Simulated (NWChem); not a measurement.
Species: oxalic acid (C2H2O4); SMILES O=C(C(=O)O)O

```xyz
8

O      1.0431     1.4046    -0.0111
C     -0.1154     0.7588     0.0008
O     -1.1960     1.2737     0.0116
C      0.1154    -0.7588     0.0008
O     -1.0431    -1.4046    -0.0111
O      1.1960    -1.2737     0.0116
H      0.8360     2.3521    -0.0089
H     -0.8360    -2.3521    -0.0089
```
Atoms are numbered in this order, from 1.

Program: NWChem. Pople sets run with spherical d functions. Geometry: optimised at PBE0/def2-SVP. Level PBE/6-31G*: energy and gradient; each run changes one setting, and changes count from the defaults (medium grid, exact Coulomb integrals, symmetry on).

### Question
Which setting moves the energy most, and by about how much (defaults; Coulomb fitting, Weigend set; coarse grid; symmetry off; extra-fine grid)?

### Answer
Coulomb fitting, Weigend set, by about 300 μHa.
| setting | size of the energy change (μHa) | largest change of a gradient component (μHa/bohr) | time, defaults = 1 (rough) |
|---|---|---|---|
| defaults | < 10 | < 30 | about 1 |
| symmetry off | < 10 | other frame | about 1 |
| Coulomb fitting, Weigend set | 300 | 80 | 0.4 |
| extra-fine grid | < 10 | < 30 | about 1 |
| coarse grid | 30 | 200 | about 1 |
